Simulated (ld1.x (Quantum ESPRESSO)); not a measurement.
# F: generating and testing a PAW potential

Do these settings give a usable potential? It is generated, then checked for transferability, scattering, ghosts and hardness.

The numbers are computed with ld1.x (Quantum ESPRESSO) 7.5 (PBE, scalar-relativistic, spin-unpolarised reference atom).

### 1 Settings

The settings as typed:

* element: fluorine (F, Z = 9)
* type: PAW
* frozen core: [He]
* valence charge: 7
* reference configuration: 2s2 2p5
* partial waves: 2s (bound): rcut 0.55, rcutus 0.75 bohr; 2s channel at -0.4 Ry: rcut 0.55, rcutus 0.75 bohr; 2p (bound): rcut 0.85, rcutus 0.95 bohr; 2p channel at 0.3 Ry: rcut 0.85, rcutus 0.95 bohr; 3d channel at 0.25 Ry: rcut 0.55, rcutus 0.75 bohr; 3d channel at 1.5 Ry: rcut 0.55, rcutus 0.75 bohr
* local potential: all-electron potential smoothed inside 0.60 bohr (lloc = -1)
* core correction: a·sin(br)/r model core inside 0.55 bohr
* augmentation charge: PSQ, inside the norm-conserving radii

The nodes and maxima of the atom's own shells, from an earlier all-electron run, set the scale for the radii.

All-electron outer shells of the reference configuration (PBE, scalar-relativistic, ld1.x):

```
shell  level (eV)  outermost node (bohr)  outermost maximum (bohr)
   1s     -663.37                      –                      0.11
   2s      -29.90                   0.24                      0.76
   2p      -11.11                      –                      0.71
```

### 2 Generation

Input file F.in:

```
 &input
   title='F', zed=9., rel=1, dft='PBE', iswitch=3,
   config='[He] 2s2 2p5 3d-2',
   nld=3, rlderiv=1.05, eminld=-4.0, emaxld=5.0, deld=0.02
 /
 &inputp
   pseudotype=3, lpaw=.true., tm=.true., lloc=-1, rcloc=0.60,
   nlcc=.true., rcore=0.55,
   which_augfun='PSQ', rmatch_augfun_nc=.true.,
   file_pseudopw='F.UPF', file_wfcaegen='ae.wfc', file_wfcncgen='nc.wfc', file_beta='beta', file_chi='chi', file_wfcusgen='us.wfc'
 /
6
2S  1  0   2.00   0.00  0.55  0.75  0.0
2S  1  0   0.00  -0.40  0.55  0.75  0.0
2P  2  1   5.00   0.00  0.85  0.95  0.0
2P  2  1   0.00   0.30  0.85  0.95  0.0
3D  3  2  -2.00   0.25  0.55  0.75  0.0
3D  3  2  -2.00   1.50  0.55  0.75  0.0
 &test
   configts(1)='2s2 2p5'
 /
```

Started as:

```sh
$ ld1.x < F.in > F.out
```

The output, F.out (without the banner and most projector matrices):

```text
     Program LD1 v.7.5
     --------------------------- All-electron run ----------------------------

     F
     scalar relativistic calculation

     atomic number is  9.00
     dft =PBE   lsd =0 sic =0 latt =0  beta=0.20 tr2=1.0E-14
     Exchange-correlation= PBE
                           (   1   4   3   4   0   0   0)
     mesh =1105 r(mesh) =  99.76081 a.u. xmin = -7.00 dx = 0.01250
     1 Ry =  13.60569312 eV, c = 137.03599908

     n l     nl                  e(Ry)          e(Ha)          e(eV)
     1 0     1S 1( 2.00)       -48.7570       -24.3785      -663.3734
     2 0     2S 1( 2.00)        -2.1976        -1.0988       -29.8996
     2 1     2P 1( 5.00)        -0.8167        -0.4083       -11.1117

     final scf error:  6.3E-15 reached in  26 iterations

     Etot =    -199.489330 Ry,     -99.744665 Ha,   -2714.190600 eV

     Ekin =     199.322998 Ry,      99.661499 Ha,    2711.927538 eV
     Encl =    -477.724055 Ry,    -238.862027 Ha,   -6499.766885 eV
     Eh   =      99.339620 Ry,      49.669810 Ha,    1351.584389 eV
     Exc  =     -20.427893 Ry,     -10.213946 Ha,    -277.935642 eV

     normalization and overlap integrals

     s(1S/1S) =  1.000000  <r> =   0.1763  <r2> =    0.0420  r(max) =   0.1139
     s(2S/2S) =  1.000000  <r> =   1.0034  <r2> =    1.2282  r(max) =   0.7617
     s(2P/2P) =  1.000000  <r> =   1.1050  <r2> =    1.6384  r(max) =   0.7066

     ------------------------ End of All-electron run ------------------------

     --------------------- Generating PAW atomic setup --------------------

      Generating local potential from pseudized AE potential:
      Matching radius rcloc =   0.6000

      Local pseudo, rcloc= 0.593 Estimated cut-off energy=    67.90 Ry

      Computing core charge for nlcc:

       r > 0.55 : true rho core
       r < 0.55 : rho core = a sin(br)/r    a=   0.76  b=   5.06

      Integrated core pseudo-charge :   0.10
      Wfc-us  2S rcutus= 0.743  Estimated cut-off energy=    79.97 Ry
      Wfc-us  2S rcutus= 0.743  Estimated cut-off energy=    83.05 Ry
      Wfc-us  2P rcutus= 0.954  Estimated cut-off energy=    84.22 Ry
      Wfc-us  2P rcutus= 0.954  Estimated cut-off energy=    88.06 Ry
      Wfc-us  3D rcutus= 0.743  Estimated cut-off energy=   183.80 Ry
      Wfc-us  3D rcutus= 0.743  Estimated cut-off energy=   184.84 Ry

     Required augmentation: PSQ   radius:    0.950000

     Q pseudized with Bessel functions
     Expected ecutrho=    1228.9561 due to l1=  2   l2=  2

     Estimated PAW energy =  -59.076592 Ryd

     The PAW screened D coefficients
     3.18914     2.93878     0.00000     0.00000     0.00000     0.00000
     2.93878     2.70851     0.00000     0.00000     0.00000     0.00000
     0.00000     0.00000    -0.54562    -0.38877     0.00000     0.00000
     0.00000     0.00000    -0.38877    -0.27268     0.00000     0.00000
     0.00000     0.00000     0.00000     0.00000    -0.04218    -0.04543
     0.00000     0.00000     0.00000     0.00000    -0.04543    -0.04865

     The PAW descreened D coefficients (US)
     2.12301     1.92496     0.00000     0.00000     0.00000     0.00000
     1.92496     1.74533     0.00000     0.00000     0.00000     0.00000
     0.00000     0.00000     1.23347     0.99090     0.00000     0.00000
     0.00000     0.00000     0.99090     0.79727     0.00000     0.00000
     0.00000     0.00000     0.00000     0.00000    -0.08803    -0.09011
     0.00000     0.00000     0.00000     0.00000    -0.09011    -0.09211

     ------------------- End of pseudopotential generation -------------------

     [... the all-electron block is printed once more ...]


     Computing logarithmic derivative in   1.04765
     Computing logarithmic derivative in   1.04765
     Computing the partial wave expansion
     R is outside the sphere for l=    0 j= 0.00
     R is outside the sphere for l=    0 j= 0.00
     R is outside the sphere for l=    1 j= 0.00
     R is outside the sphere for l=    1 j= 0.00
     R is outside the sphere for l=    2 j= 0.00
     R is outside the sphere for l=    2 j= 0.00

     ---------------------- Testing the pseudopotential ----------------------

     F
     scalar relativistic calculation

     atomic number is  9.00   valence charge is  7.00
     dft = SLA  PW   PBX  PBC   lsd =0 sic =0 latt =0  beta=0.20 tr2=1.0E-14
     mesh =1105 r(mesh) =  99.76081 xmin = -7.00 dx = 0.01250

     n l     nl             e AE (Ry)        e PS (Ry)    De AE-PS (Ry)
     1 0     2S   1( 2.00)       -2.19758       -2.19764        0.00006
     2 1     2P   1( 5.00)       -0.81670       -0.81671        0.00002

     eps = 6.1E-16  iter =  4

     Etot =    -199.489330 Ry,     -99.744665 Ha,   -2714.190600 eV
     Etotps =   -59.076776 Ry,     -29.538388 Ha,    -803.780485 eV

     Ekin =      50.391480 Ry,      25.195740 Ha,     685.611016 eV
     Encl =    -131.495697 Ry,     -65.747848 Ha,   -1789.090097 eV
     Ehrt =      42.455329 Ry,      21.227664 Ha,     577.634176 eV
     Ecxc =     -20.427888 Ry,     -10.213944 Ha,    -277.935580 eV
     (Ecc =      -0.097550 Ry,      -0.048775 Ha,      -1.327235 eV)

     ---------------------- End of pseudopotential test ----------------------
```

It took 1.4 s on 1 thread of Neoverse-V1, shared host. This counts the later configuration tests of the new file too.

All-electron and pseudo partial waves u(r) = r·R(r), from the program's wave files:

```tsv
r (bohr)	2s AE	2s PS	2p AE	2p PS
0.047	-0.3702	0.0940	0.0384	0.0117
0.095	-0.4513	0.1894	0.1278	0.0472
0.142	-0.3731	0.2816	0.2359	0.1028
0.190	-0.2136	0.3739	0.3504	0.1773
0.237	-0.0263	0.4616	0.4571	0.2633
0.285	0.1684	0.5477	0.5555	0.3593
0.332	0.3471	0.6278	0.6394	0.4560
0.380	0.5095	0.7045	0.7118	0.5525
0.427	0.6456	0.7736	0.7701	0.6402
0.475	0.7603	0.8372	0.8174	0.7191
0.522	0.8495	0.8917	0.8527	0.7834
0.570	0.9190	0.9386	0.8784	0.8344
0.617	0.9681	0.9754	0.8948	0.8700
0.665	1.0012	1.0028	0.9037	0.8923
0.712	1.0193	1.0194	0.9060	0.9024
0.760	1.0257	1.0257	0.9027	0.9028
0.807	1.0219	1.0219	0.8950	0.8959
0.855	1.0099	1.0099	0.8833	0.8839
0.902	0.9915	0.9915	0.8689	0.8690
0.950	0.9676	0.9676	0.8517	0.8517
0.997	0.9402	0.9402	0.8329	0.8329
1.045	0.9092	0.9092	0.8124	0.8124
1.092	0.8768	0.8768	0.7912	0.7912
1.140	0.8422	0.8422	0.7687	0.7687
1.187	0.8075	0.8075	0.7463	0.7463
1.235	0.7717	0.7717	0.7231	0.7231
```

### 3 Configuration tests

Input file F.test.in:

```
 &input
   title='F', zed=9., rel=1, dft='PBE', iswitch=2,
   config='[He] 2s2 2p5 3d-2'
 /
 &test
   file_pseudo='F.UPF', nconf=8,
   configts(1)='2s2 2p5',
   configts(2)='2s2 2p4',
   configts(3)='2s2 2p3',
   configts(4)='2s2 2p2',
   configts(5)='2s1 2p6',
   configts(6)='2s2 2p4.5',
   configts(7)='2s2 2p5.3',
   configts(8)='2s2 2p1'
 /
```

Started as:

```sh
$ ld1.x < F.test.in > F.test.out
```

F.test.out, the pseudopotential blocks:

```text
     ---------------------- Testing the pseudopotential ----------------------

     F
     scalar relativistic calculation

     atomic number is  9.00   valence charge is  7.00
     dft =SLA  PW   PBX  PBC   lsd =0 sic =0 latt =0  beta=0.20 tr2=1.0E-14
     mesh =1105 r(mesh) =  99.76081 xmin = -7.00 dx = 0.01250

     n l     nl             e AE (Ry)        e PS (Ry)    De AE-PS (Ry)
     1 0     2S   1( 2.00)       -2.19758       -2.19764        0.00006
     2 1     2P   1( 5.00)       -0.81670       -0.81671        0.00002

     eps = 6.1E-16  iter =  4

     Etot =    -199.489330 Ry,     -99.744665 Ha,   -2714.190600 eV
     Etotps =   -59.076776 Ry,     -29.538388 Ha,    -803.780485 eV

     Ekin =      50.391480 Ry,      25.195740 Ha,     685.611016 eV
     Encl =    -131.495697 Ry,     -65.747848 Ha,   -1789.090097 eV
     Ehrt =      42.455329 Ry,      21.227664 Ha,     577.634176 eV
     Ecxc =     -20.427888 Ry,     -10.213944 Ha,    -277.935580 eV
     (Ecc =      -0.097550 Ry,      -0.048775 Ha,      -1.327235 eV)

     ---------------------- End of pseudopotential test ----------------------

     ---------------------- Testing the pseudopotential ----------------------

     F
     scalar relativistic calculation

     atomic number is  9.00   valence charge is  7.00
     dft =SLA  PW   PBX  PBC   lsd =0 sic =0 latt =0  beta=0.20 tr2=1.0E-14
     mesh =1105 r(mesh) =  99.76081 xmin = -7.00 dx = 0.01250

     n l     nl             e AE (Ry)        e PS (Ry)    De AE-PS (Ry)
     1 0     2S   1( 2.00)       -3.48292       -3.48296        0.00004
     2 1     2P   1( 4.00)       -2.08065       -2.08066        0.00001

     eps = 4.3E-15  iter =  9

     Etot =    -198.064175 Ry,     -99.032088 Ha,   -2694.800384 eV
     Etotps =   -57.651526 Ry,     -28.825763 Ha,    -784.388972 eV
     dEtot_ae =       1.425155 Ry
     dEtot_ps =       1.425250 Ry,   Delta E=      -0.000095 Ry

     Ekin =      49.015045 Ry,      24.507522 Ha,     666.883655 eV
     Encl =    -121.164191 Ry,     -60.582096 Ha,   -1648.522801 eV
     Ehrt =      33.912366 Ry,      16.956183 Ha,     461.401249 eV
     Ecxc =     -19.414746 Ry,      -9.707373 Ha,    -264.151076 eV
     (Ecc =      -0.097550 Ry,      -0.048775 Ha,      -1.327235 eV)

     ---------------------- End of pseudopotential test ----------------------

     ---------------------- Testing the pseudopotential ----------------------

     F
     scalar relativistic calculation

     atomic number is  9.00   valence charge is  7.00
     dft =SLA  PW   PBX  PBC   lsd =0 sic =0 latt =0  beta=0.20 tr2=1.0E-14
     mesh =1105 r(mesh) =  99.76081 xmin = -7.00 dx = 0.01250

     n l     nl             e AE (Ry)        e PS (Ry)    De AE-PS (Ry)
     1 0     2S   1( 2.00)       -4.99731       -4.99743        0.00012
     2 1     2P   1( 3.00)       -3.60167       -3.60174        0.00007

     eps = 1.8E-16  iter =  9

     Etot =    -195.242940 Ry,     -97.621470 Ha,   -2656.415526 eV
     Etotps =   -54.830136 Ry,     -27.415068 Ha,    -746.002002 eV
     dEtot_ae =       4.246390 Ry
     dEtot_ps =       4.246640 Ry,   Delta E=      -0.000250 Ry

     Ekin =      46.211010 Ry,      23.105505 Ha,     628.732815 eV
     Encl =    -108.082624 Ry,     -54.041312 Ha,   -1470.539020 eV
     Ehrt =      25.210520 Ry,      12.605260 Ha,     343.006596 eV
     Ecxc =     -18.169041 Ry,      -9.084520 Ha,    -247.202393 eV
     (Ecc =      -0.097550 Ry,      -0.048775 Ha,      -1.327235 eV)

     ---------------------- End of pseudopotential test ----------------------

     ---------------------- Testing the pseudopotential ----------------------

     F
     scalar relativistic calculation

     atomic number is  9.00   valence charge is  7.00
     dft =SLA  PW   PBX  PBC   lsd =0 sic =0 latt =0  beta=0.20 tr2=1.0E-14
     mesh =1105 r(mesh) =  99.76081 xmin = -7.00 dx = 0.01250

     n l     nl             e AE (Ry)        e PS (Ry)    De AE-PS (Ry)
     1 0     2S   1( 2.00)       -6.70364       -6.70406        0.00042
     2 1     2P   1( 2.00)       -5.34782       -5.34800        0.00018

     eps = 2.3E-16  iter =  9

     Etot =    -190.786158 Ry,     -95.393079 Ha,   -2595.777923 eV
     Etotps =   -50.373061 Ry,     -25.186531 Ha,    -685.360414 eV
     dEtot_ae =       8.703171 Ry
     dEtot_ps =       8.703715 Ry,   Delta E=      -0.000543 Ry

     Ekin =      41.723145 Ry,      20.861573 Ha,     567.672308 eV
     Encl =     -92.391260 Ry,     -46.195630 Ha,   -1257.047134 eV
     Ehrt =      17.044780 Ry,       8.522390 Ha,     231.906041 eV
     Ecxc =     -16.749726 Ry,      -8.374863 Ha,    -227.891628 eV
     (Ecc =      -0.097550 Ry,      -0.048775 Ha,      -1.327235 eV)

     ---------------------- End of pseudopotential test ----------------------

     ---------------------- Testing the pseudopotential ----------------------

     F
     scalar relativistic calculation

     atomic number is  9.00   valence charge is  7.00
     dft =SLA  PW   PBX  PBC   lsd =0 sic =0 latt =0  beta=0.20 tr2=1.0E-14
     mesh =1105 r(mesh) =  99.76081 xmin = -7.00 dx = 0.01250

     n l     nl             e AE (Ry)        e PS (Ry)    De AE-PS (Ry)
     1 0     2S   1( 1.00)       -2.23280       -2.23291        0.00010
     2 1     2P   1( 6.00)       -0.84819       -0.84820        0.00001

     eps = 3.6E-15  iter = 14

     Etot =    -198.106554 Ry,     -99.053277 Ha,   -2695.376983 eV
     Etotps =   -57.693928 Ry,     -28.846964 Ha,    -784.965876 eV
     dEtot_ae =       1.382775 Ry
     dEtot_ps =       1.382848 Ry,   Delta E=      -0.000073 Ry

     Ekin =      48.892564 Ry,      24.446282 Ha,     665.217221 eV
     Encl =    -128.519888 Ry,     -64.259944 Ha,   -1748.602154 eV
     Ehrt =      42.203014 Ry,      21.101507 Ha,     574.201257 eV
     Ecxc =     -20.269618 Ry,     -10.134809 Ha,    -275.782200 eV
     (Ecc =      -0.097550 Ry,      -0.048775 Ha,      -1.327235 eV)

     ---------------------- End of pseudopotential test ----------------------

     ---------------------- Testing the pseudopotential ----------------------

     F
     scalar relativistic calculation

     atomic number is  9.00   valence charge is  7.00
     dft =SLA  PW   PBX  PBC   lsd =0 sic =0 latt =0  beta=0.20 tr2=1.0E-14
     mesh =1105 r(mesh) =  99.76081 xmin = -7.00 dx = 0.01250

     n l     nl             e AE (Ry)        e PS (Ry)    De AE-PS (Ry)
     1 0     2S   1( 2.00)       -2.80814       -2.80818        0.00004
     2 1     2P   1( 4.50)       -1.41356       -1.41357        0.00001

     eps = 8.2E-15  iter = 10

     Etot =    -198.934914 Ry,     -99.467457 Ha,   -2706.647396 eV
     Etotps =   -58.522316 Ry,     -29.261158 Ha,    -796.236670 eV
     dEtot_ae =       0.554415 Ry
     dEtot_ps =       0.554460 Ry,   Delta E=      -0.000045 Ry

     Ekin =      49.864144 Ry,      24.932072 Ha,     678.436238 eV
     Encl =    -126.689248 Ry,     -63.344624 Ha,   -1723.695030 eV
     Ehrt =      38.257705 Ry,      19.128852 Ha,     520.522588 eV
     Ecxc =     -19.954916 Ry,      -9.977458 Ha,    -271.500467 eV
     (Ecc =      -0.097550 Ry,      -0.048775 Ha,      -1.327235 eV)

     ---------------------- End of pseudopotential test ----------------------

     ---------------------- Testing the pseudopotential ----------------------

     F
     scalar relativistic calculation

     atomic number is  9.00   valence charge is  7.00
     dft =SLA  PW   PBX  PBC   lsd =0 sic =0 latt =0  beta=0.20 tr2=1.0E-14
     mesh =1105 r(mesh) =  99.76081 xmin = -7.00 dx = 0.01250

     n l     nl             e AE (Ry)        e PS (Ry)    De AE-PS (Ry)
     1 0     2S   1( 2.00)       -1.86725       -1.86731        0.00006
     2 1     2P   1( 5.30)       -0.49676       -0.49678        0.00002

     eps = 6.6E-15  iter = 11

     Etot =    -199.685554 Ry,     -99.842777 Ha,   -2716.860368 eV
     Etotps =   -59.273025 Ry,     -29.636513 Ha,    -806.450590 eV
     dEtot_ae =      -0.196224 Ry
     dEtot_ps =      -0.196249 Ry,   Delta E=       0.000025 Ry

     Ekin =      50.570176 Ry,      25.285088 Ha,     688.042292 eV
     Encl =    -134.007884 Ry,     -67.003942 Ha,   -1823.270146 eV
     Ehrt =      44.838497 Ry,      22.419249 Ha,     610.058833 eV
     Ecxc =     -20.673814 Ry,     -10.336907 Ha,    -281.281570 eV
     (Ecc =      -0.097550 Ry,      -0.048775 Ha,      -1.327235 eV)

     ---------------------- End of pseudopotential test ----------------------

     ---------------------- Testing the pseudopotential ----------------------

     F
     scalar relativistic calculation

     atomic number is  9.00   valence charge is  7.00
     dft =SLA  PW   PBX  PBC   lsd =0 sic =0 latt =0  beta=0.20 tr2=1.0E-14
     mesh =1105 r(mesh) =  99.76081 xmin = -7.00 dx = 0.01250

     n l     nl             e AE (Ry)        e PS (Ry)    De AE-PS (Ry)
     1 0     2S   1( 2.00)       -8.57765       -8.57862        0.00097
     2 1     2P   1( 1.00)       -7.29740       -7.29755        0.00015

     eps = 7.6E-15  iter = 10

     Etot =    -184.479831 Ry,     -92.239915 Ha,   -2509.975963 eV
     Etotps =   -44.066340 Ry,     -22.033170 Ha,    -599.553093 eV
     dEtot_ae =      15.009499 Ry
     dEtot_ps =      15.010436 Ry,   Delta E=      -0.000937 Ry

     Ekin =      35.321293 Ry,      17.660646 Ha,     480.570673 eV
     Encl =     -74.151518 Ry,     -37.075759 Ha,   -1008.882801 eV
     Ehrt =       9.973769 Ry,       4.986885 Ha,     135.700045 eV
     Ecxc =     -15.209884 Ry,      -7.604942 Ha,    -206.941010 eV
     (Ecc =      -0.097550 Ry,      -0.048775 Ha,      -1.327235 eV)

     ---------------------- End of pseudopotential test ----------------------
```

Excitation and ionisation energies from 2s2 2p5, with the error of the potential.

| valence configuration | charge | ΔE all-electron (eV) | error AE − PS (meV) |
| --- | --- | --- | --- |
| 2s2 2p4 | +1 | 19.390 | -1.3 |
| 2s2 2p3 | +2 | 57.775 | -3.4 |
| 2s2 2p2 | +3 | 118.413 | -7.4 |
| 2s1 2p6 | 0 | 18.814 | -1.0 |
| 2s2 2p4.5 | +0.5 | 7.543 | -0.6 |
| 2s2 2p5.3 | -0.3 | -2.670 | +0.3 |
| 2s2 2p1 | +4 | 204.215 | -13 |

### 4 Does it scatter like the atom?

Taken from the files of the generation run. The phase is arctan(r·u′/u) with u = r·R, unwrapped, with energies in Ry. A pole is an energy at which the radial function vanishes at the test radius. The pseudo phase is shifted by a multiple of π to meet the all-electron one at the reference energy. Levels narrower than the energy grid can be missing from the poles. Left out: d, where the overlap operator is not positive , so their phases aren't trusted. The last column is the largest difference on the grid between −1 and +1 Ry.

| channel | radius (bohr) | reference (Ry) | poles AE | poles PS | window around the reference with phases within 0.05 rad (Ry) | largest difference near zero (rad) |
| --- | --- | --- | --- | --- | --- | --- |
| s | 1.05 | -2.20 | 3.98 | 3.98 | the whole range | 0.000 |
| p | 1.05 | -0.82 | 3.74 | 3.73 | the whole range | 0.000 |

Phases (rad) along the scan:

```tsv
E (Ry)	s AE	s PS	p AE	p PS
-4.00	0.335	0.335	0.898	0.898
-3.52	0.093	0.093	0.815	0.814
-3.04	-0.186	-0.186	0.702	0.702
-2.56	-0.466	-0.466	0.546	0.545
-2.08	-0.709	-0.709	0.328	0.328
-1.60	-0.901	-0.901	0.037	0.037
-1.12	-1.048	-1.048	-0.304	-0.304
-0.64	-1.159	-1.159	-0.628	-0.628
-0.16	-1.245	-1.245	-0.885	-0.885
0.32	-1.313	-1.313	-1.073	-1.073
0.80	-1.367	-1.367	-1.208	-1.208
1.28	-1.412	-1.412	-1.308	-1.308
1.76	-1.450	-1.450	-1.383	-1.383
2.24	-1.482	-1.483	-1.443	-1.443
2.72	-1.511	-1.511	-1.492	-1.492
3.20	-1.536	-1.536	-1.532	-1.532
3.68	-1.558	-1.558	-1.567	-1.567
4.16	-1.578	-1.578	-1.597	-1.598
4.64	-1.597	-1.597	-1.625	-1.626
```

### 5 Cutoff and ghost test in a Bessel basis

A separate test, outside the generator: the pseudo-atom's Hamiltonian at the reference potential is diagonalised in spherical Bessel functions j_l(qr) that vanish at 20 bohr, with q² up to the cutoff.

No cutoffs are read. The overlap operator is not positive in d (lowest eigenvalue -15.865), so the test is not defined there. The ghost test is not conclusive.

### 6 Results

| quantity | value |
| --- | --- |
| cutoffs | not determined |
| bound ghosts | not determined |
| largest test error (AE − PS) | -13 meV, for 2s2 2p1 |
| largest phase difference near zero energy, channels read | 0.000 rad |
| lowest eigenvalue of the overlap (Bessel basis) | -15.865 (d) |
| density cutoff estimated by the generator | 1229 Ry |

The overlap operator is not positive definite in d, so a plane-wave run would break down once the basis is large enough. By total energies transferability is good: the largest error is 13 meV on 204.2 eV, for 2s2 2p1. No cutoffs are read. Ghosts could not be judged. Near zero energy the phases of the channels with partial waves that could be evaluated agree within 0.001 rad.
